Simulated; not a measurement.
# Al2BN3: what a guessed cell relaxes into, part 2 of 3

Where does this trial cell of Al2BN3 go when cell and atoms are let free?

DFT PBE, scalar-relativistic, plane waves, PAW.

**4. Coarse relaxation, continued**

The end of the coarse run is made exact in the group found at a tolerance of 0.06 Å and reduced to its primitive cell.

input.yaml

```yaml
crystal:
  lattice:
    - [3.1127535695, 0.0, 0.0]
    - [-1.5563767847, 2.6957236669, 0.0]
    - [0.0, 0.0, 12.9078704704]
  atoms:
    - { symbol: Al, position: [0.3333333333, 0.6666666667, 0.5] }
    - { symbol: Al, position: [0.6666666667, 0.3333333333, 0.0] }
    - { symbol: Al, position: [0.6666666667, 0.3333333333, 0.3216758737] }
    - { symbol: Al, position: [0.6666666667, 0.3333333333, 0.6783241263] }
    - { symbol: B, position: [0.3333333333, 0.6666666667, 0.8331141135] }
    - { symbol: B, position: [0.3333333333, 0.6666666667, 0.1668858865] }
    - { symbol: "N", position: [0.3333333333, 0.6666666667, 0.0] }
    - { symbol: "N", position: [0.3333333333, 0.6666666667, 0.3234355982] }
    - { symbol: "N", position: [0.3333333333, 0.6666666667, 0.6765644018] }
    - { symbol: "N", position: [0.6666666667, 0.3333333333, 0.8356520484] }
    - { symbol: "N", position: [0.6666666667, 0.3333333333, 0.1643479516] }
    - { symbol: "N", position: [0.6666666667, 0.3333333333, 0.5] }
basis:
  ecutwfc: 420
kpoints:
  mp_grid: { grid: [6, 6, 2] }
hamiltonian:
  xc: pbe
scf:
  occupations: { method: gaussian, width: 0.1 }
  lower_state_search: "off"
output:
  forces: true
  stress: true
  eigenvalues: true
relax:
  adjacent_minimum: "off"
  f_tol: 0.04
  max_steps: 70
  cell: { stress_tol: 0.4 }
```

On the command line:

```bash
> dft run input.yaml --threads 1 --pin off --max-ram 2560MiB --backend cpu --events-out ev --progress --plain --runs-dir out
```

Log:

```text
Warning: RAYON_NUM_THREADS=1 ignored (pool sized by the plan → 1); use --threads N
Engine: dft, x86_64-unknown-linux-gnu
Pseudopotentials: kind: paw
Pseudopotential: Al, paw, valence charge 3, recommended cutoff 420 eV (normal), Al.paw
Pseudopotential: B, paw, valence charge 3, recommended cutoff 420 eV (normal), B.paw
Pseudopotential: N, paw, valence charge 5, recommended cutoff 420 eV (normal), N.paw
Functional definition: PBE
  parameter kappa = 0.804
  parameter beta = 0.06672455060314922
  exchange = pbe_x(kappa = kappa, mu = beta*pi^2/3)
  correlation = pbe_c(beta = beta)
Crystal: 12 atoms, lattice volume = 108.312 Å³
Basis set: ecut = 420 eV, 2095 PW (Γ), exchange–correlation on 48×48×180 points (8 copies of the dense FFT grid, shifted against one another)
Bands: 36, of which v1, the nominal top of the filled ones, is band 24 counted from 1 (23 counted from 0)
Symmetry: 12 space group operations
Space group: P-6m2 (ITA 187), of the structure as read, at distance tolerance 4.8e-5 Å
k-points: 14 of 72 (time reversal used)
Non-local potential: Al, projectors of the file, l = 0: 2, l = 1: 2, l = 2: 1
Non-local potential: B, projectors of the file, l = 0: 2, l = 1: 2, l = 2: 1
Non-local potential: N, projectors of the file, l = 0: 2, l = 1: 2, l = 2: 1
PAW form: soft (Blöchl's): semilocal exchange-correlation on the pseudo side does not see the compensation charge
PAW one-centre angular grid: Al, 110 points (default); XC on 64 Gauss nodes
PAW one-centre angular grid: B, 110 points (default); XC on 64 Gauss nodes
PAW one-centre angular grid: N, 110 points (default); XC on 64 Gauss nodes
Initial density: superposition of atomic densities (neutral atoms: chi_scale 0, normalization atom), corrected by the library's trained network
Initial wavefunctions: pseudopotential atomic-orbital guess
Functional: x = pbe(κ = 0.804, μ = 0.2195149727645171), c = pbe(β = 0.06672455060314922)
SCF iter   1: F=—  HF=-4773.121074 eV  |F-HF|=—  |Δ(HF+E_count)|=         —  Δρ=5.69e-3  dr2=7.30e-2  ethr=1.77e-3  ⟨swp⟩=6.3  Hψ=2443  notcnv=0  defer=13
preconditioner: auto → Resta (q_TF=auto, 2.382 Å⁻¹)  ε∞=4.5  [insulator: Δε(μ)=1.599 eV  Ē_g=13.213 eV  σ=0.100 eV  W_gap=1.00  n_scr=26 (ndim 8)  ℏωp=24.7 eV  f_vac=0.000  D(μ)=0.00/eV (n_scr^D=0)  ε∞_Penn≈4.5]
SCF iter   2: F=—  HF=-4773.110288 eV  |F-HF|=—  |Δ(HF+E_count)|=   1.08e-2  Δρ=2.40e-3  dr2=2.12e-2  ethr=1.52e-4  ⟨swp⟩=1.0  Hψ=616  notcnv=0  defer=20
SCF iter   3: F=—  HF=-4773.107485 eV  |F-HF|=—  |Δ(HF+E_count)|=   2.80e-3  Δρ=5.95e-4  dr2=1.62e-3  ethr=4.42e-5  ⟨swp⟩=2.1  Hψ=533  notcnv=0  defer=20
SCF iter   4: F=—  HF=-4773.107256 eV  |F-HF|=—  |Δ(HF+E_count)|=   2.28e-4  Δρ=1.83e-4  dr2=4.27e-5  ethr=3.38e-6  ⟨swp⟩=2.2  Hψ=568  notcnv=0  defer=20
SCF iter   5: F=—  HF=-4773.107092 eV  |F-HF|=—  |Δ(HF+E_count)|=   1.64e-4  Δρ=5.93e-5  dr2=2.89e-6  ethr=8.91e-8  ⟨swp⟩=2.1  Hψ=752  notcnv=0  defer=40
SCF iter   6: F=-4773.107092 eV  HF=-4773.107092 eV  |F-HF|=2.47e-10  |Δ(HF+E_count)|=   3.62e-7  Δρ=9.70e-6  dr2=8.89e-8  ethr=2.08e-10  ⟨swp⟩=9.9  Hψ=2745  notcnv=0
SCF 1 converged in 6 iterations: F = -4773.107092 eV  dr2 = 8.89e-8
relax step   1: F+E_penalty+E_count = -4773.10709194 eV  Δ(F+E_penalty+E_count) = +0.000e0 eV  max|allowed force component| = 1.354e-2 eV/Å  Δτ_max = 0.0000 Å  P = +0.077 GPa  Ω = 108.312 Å³  (6 SCF iters, dr2 threshold 1.00e-7 eV, accepted)
Initial density: handed on by an earlier stage of this run
Initial wavefunctions: pseudopotential atomic-orbital guess (no wavefunctions were taken with the density)
iter 1 solved again at ethr=5.65e-8 eV; its pass at ethr=3.10e-3 eV (dr2=2.71e-5 eV) is discarded
SCF iter   1: F=—  HF=-4773.107251 eV  |F-HF|=—  |Δ(HF+E_count)|=         —  Δρ=1.18e-5  dr2=1.44e-7  ethr=5.65e-8  ⟨swp⟩=3.1  Hψ=3897  notcnv=0
preconditioner: auto → Resta (q_TF=auto, 2.382 Å⁻¹)  ε∞=4.5  [insulator: Δε(μ)=1.601 eV  Ē_g=13.214 eV  σ=0.100 eV  W_gap=1.00  n_scr=26 (ndim 8)  ℏωp=24.7 eV  f_vac=0.000  D(μ)=0.00/eV (n_scr^D=0)  ε∞_Penn≈4.5]
SCF iter   2: F=—  HF=-4773.107092 eV  |F-HF|=—  |Δ(HF+E_count)|=   1.59e-4  Δρ=8.12e-6  dr2=5.20e-8  ethr=2.99e-10  ⟨swp⟩=2.9  Hψ=892  notcnv=0
SCF iter   3: F=—  HF=-4773.107092 eV  |F-HF|=—  |Δ(HF+E_count)|=   9.42e-9  Δρ=4.16e-6  dr2=1.54e-8  ethr=1.08e-10  ⟨swp⟩=1.9  Hψ=702  notcnv=0
iter 4 did not close the SCF: its close was put off for the readings that it lacked (scf_convergence_deferred on its scf_iter line)
SCF iter   4: F=-4773.107092 eV  HF=-4773.107092 eV  |F-HF|=6.91e-11  |Δ(HF+E_count)|=   6.93e-9  Δρ=6.80e-7  dr2=5.42e-10  ethr=3.21e-11  ⟨swp⟩=2.5  Hψ=820  notcnv=0
iter 5 did not close the SCF: its close was put off for the readings that it lacked (scf_convergence_deferred on its scf_iter line)
SCF iter   5: F=-4773.107092 eV  HF=-4773.107092 eV  |F-HF|=1.64e-11  |Δ(HF+E_count)|=  1.41e-10  Δρ=4.96e-7  dr2=1.53e-10  ethr=1.13e-12  ⟨swp⟩=2.4  Hψ=814  notcnv=0
SCF iter   6: F=-4773.107092 eV  HF=-4773.107092 eV  |F-HF|=1.82e-12  |Δ(HF+E_count)|=  5.55e-11  Δρ=1.93e-7  dr2=2.74e-11  ethr=1.00e-12  ⟨swp⟩=2.1  Hψ=1213  notcnv=0
SCF 2 converged in 6 iterations: F = -4773.107092 eV  dr2 = 2.74e-11
relax step   2: F+E_penalty+E_count = -4773.10709196 eV  Δ(F+E_penalty+E_count) = -1.996e-8 eV  max|allowed force component| = 1.351e-2 eV/Å  Δτ_max = 0.0000 Å  P = +0.077 GPa  Ω = 108.312 Å³  stress off target by 2.20e-1 GPa  SCF on the basis re-selected at this cell (its energy is not comparable with the rows above)  (6 SCF iters)
basis re-selected at this cell: Δ(F+E_penalty+E_count) = -1.996e-8 eV, ΔP = +0.000 GPa vs the last step (what re-selecting the basis moved, of the pressure what is left beyond the Pulay correction that the steps carried, after the strain that the cell walked since its last selection, with what the two solves' SCF thresholds leave and, on support functions, any second-order correction that the steps lacked; it is no measure of the basis error at this ecutwfc). This SCF's stress stands 2.20e-1 GPa from its target on what of the cell is left free (relax.cell.stress_tol is 4.00e-1 GPa) and its largest allowed force component is 1.35e-2 eV/Å (relax.f_tol is 4.00e-2 eV/Å): within both
SCF converged after 6 iterations
Free energy (F): -4773.107092 eV
Harris-Foulkes:  -4773.107092 eV  (|F-HF|=1.82e-12)
Internal energy: -4773.107092 eV  (E = F + TS)
E sigma→0 (E₀):  -4773.107092 eV
Fermi energy:    10.183044 eV
--- Per-component energies (eV) ---
  E_band       = 104.936374
  E_kinetic    = 990.575255
  E_local      = -1288.806856  (includes V_loc(G=0)·N_el)
  E_nonlocal   = 335.188097
  E_hartree    = 431.341620
  E_xc         = -589.606575
  E_vxc        = -658.245996  (∫ρ·V_xc dr)
  E_paw        = -2792.205343  (= ΣΔE_a)
  E_vpaw       = -136.457958  (= ΣTr[D̂ρ^β])
  E_aug_tail   = 0.000570  (compensation charges beyond the density's cutoff)
  E_ewald      = -1859.593860
  E_smearing   = -0.000000  (= −TS)
  E_closure    = 0.000000  (closes the sum)
  Σ components = -4773.107092   (vs F -4773.107092, Δ=0.00e0)
--- Forces (eV/Å), atoms counted from 1 ---
  atom   1  Al    -0.00000000    -0.00000000     0.00000000
  atom   2  Al     0.00000000     0.00000000    -0.00000000
  atom   3  Al     0.00000000     0.00000000    -0.01351246
  atom   4  Al     0.00000000     0.00000000     0.01351246
  atom   5  B     -0.00000000    -0.00000000    -0.00878202
  atom   6  B     -0.00000000    -0.00000000     0.00878202
  atom   7  N      0.00000000     0.00000000    -0.00000000
  atom   8  N      0.00000000     0.00000000     0.00268745
  atom   9  N      0.00000000     0.00000000    -0.00268745
  atom  10  N     -0.00000000    -0.00000000     0.00273093
  atom  11  N     -0.00000000    -0.00000000    -0.00273093
  atom  12  N     -0.00000000    -0.00000000     0.00000000
  max |Σ_I F_I| component: 8.33e-16 eV/Å
--- Stress (GPa, compression-positive) ---
        0.219692       0.000000       0.000000
       -0.000000       0.219692      -0.000000
        0.000000      -0.000000      -0.208378
  P = ⅓ Tr σ = 0.0770 GPa (0.770 kbar)
--- Band table (eV; the first three rows and the last of 14) ---
  k-point 0: bands = ["-8.5005", "-8.1651", "-7.4005", "-6.0404", "-5.9605", "-4.6443", "1.4449", "3.2070", "3.7885", "5.4550", "5.4550", "5.5943", "5.5943", "6.3495", "6.3495", "6.8609", "6.8609", "6.8841", "6.9964", "6.9964", "7.1559", "7.5794", "7.5794", "9.3826", "10.9835", "12.2274", "13.6454", "14.3192", "14.3192", "14.3926", "14.3926", "14.4263", "15.1596", "15.5100", "16.3124", "16.6697"]
  k-point 1: bands = ["-8.4221", "-8.3124", "-7.1172", "-6.6764", "-5.3076", "-4.8897", "1.9740", "2.1116", "5.0667", "5.4704", "5.4704", "5.4836", "5.5709", "5.5709", "6.3948", "6.3948", "6.7534", "6.7534", "7.0749", "7.0749", "7.5712", "7.5712", "8.3398", "8.7785", "11.2781", "11.9288", "13.9242", "14.3250", "14.3250", "14.3867", "14.3867", "14.6486", "14.9991", "15.0925", "16.2051", "17.0850"]
  k-point 2: bands = ["-8.1395", "-7.8209", "-7.0669", "-5.8070", "-5.7031", "-4.5344", "1.8438", "2.9798", "2.9946", "4.0495", "4.7230", "4.9425", "5.1034", "5.1958", "5.7294", "5.7309", "6.0281", "6.3458", "6.6847", "6.9147", "7.4850", "7.8518", "8.0535", "8.8937", "11.9194", "12.6296", "13.9724", "14.3839", "14.5416", "15.1425", "15.4530", "15.5025", "15.6665", "16.2559", "16.4519", "16.4673"]
  k-point 13: bands = ["-5.7567", "-5.6966", "-5.4072", "-5.3716", "-5.1621", "-4.6138", "0.6008", "1.4035", "1.6253", "1.7844", "2.4412", "2.9992", "3.0880", "3.3147", "3.7766", "3.8643", "5.0465", "5.2423", "5.7623", "5.9891", "6.3246", "6.4828", "8.0136", "8.5433", "13.3422", "14.7037", "15.4009", "15.5265", "15.7927", "15.8044", "15.9953", "16.3124", "16.7264", "16.8215", "17.1502", "17.3951"]
--- Relaxed structure (1 steps of the walk, 1 accepted, 1 SCFs on fresh bases) ---
  F+E_penalty+E_count = -4773.10709196 eV   max|allowed force component| = 1.351e-2 eV/Å   (the final SCF, on the basis selected at the relaxed cell)
  cell:  # Å, volume = 108.3115 Å³
    - [3.11275356949556, -2.8867604445126088e-11, 0.0]
    - [-1.5563767847227803, 2.695723666918279, 0.0]
    - [0.0, 0.0, 12.9078704704]
  atoms:
    - { symbol: Al, position: [0.33333333333333337, 0.6666666666666666, 0.5] }
    - { symbol: Al, position: [0.6666666666666666, 0.3333333333333333, 0.0] }
    - { symbol: Al, position: [0.6666666666666666, 0.3333333333333333, 0.32167587370000006] }
    - { symbol: Al, position: [0.6666666666666666, 0.3333333333333333, 0.6783241263000002] }
    - { symbol: B, position: [0.33333333333333337, 0.6666666666666666, 0.8331141135000001] }
    - { symbol: B, position: [0.33333333333333337, 0.6666666666666666, 0.16688588650000002] }
    - { symbol: N, position: [0.33333333333333337, 0.6666666666666666, 0.0] }
    - { symbol: N, position: [0.33333333333333337, 0.6666666666666666, 0.3234355982] }
    - { symbol: N, position: [0.33333333333333337, 0.6666666666666666, 0.6765644018] }
    - { symbol: N, position: [0.6666666666666666, 0.3333333333333333, 0.8356520484] }
    - { symbol: N, position: [0.6666666666666666, 0.3333333333333333, 0.1643479516] }
    - { symbol: N, position: [0.6666666666666666, 0.3333333333333333, 0.5] }
```

Wall time 5.5 s (1 thread of Intel Xeon 6975P-C (Granite Rapids), shared host); peak memory 0.39 GiB.

Relaxation path:

```
step  energy from step 1 (eV/cell)  largest force component (eV/Å)  pressure (GPa)  volume (Å³)
   1                        0.0000                          0.0135            0.08       108.31
   2                        0.0000                          0.0135            0.08       108.31
```

Step 1 is the start. Step 2 repeats the geometry before it on a plane-wave basis chosen anew for that cell, so its energy need not be comparable with the rows above.

|  | before | after | change |
| --- | --- | --- | --- |
| a (Å) | 3.113 | 3.113 | 0.0 % |
| b (Å) | 3.113 | 3.113 | 0.0 % |
| c (Å) | 12.908 | 12.908 | 0.0 % |
| volume (Å³/atom) | 9.03 | 9.03 | 0.0 % |
| shortest distance (Å) | 1.797 | 1.797 | 0.0 % |
| space group (0.01 Å) | P-6m2 | P-6m2 | same |

The run keeps the 12 symmetry operations of the start, so it could not have lowered the symmetry.

(Continued in part 3 of 3.)
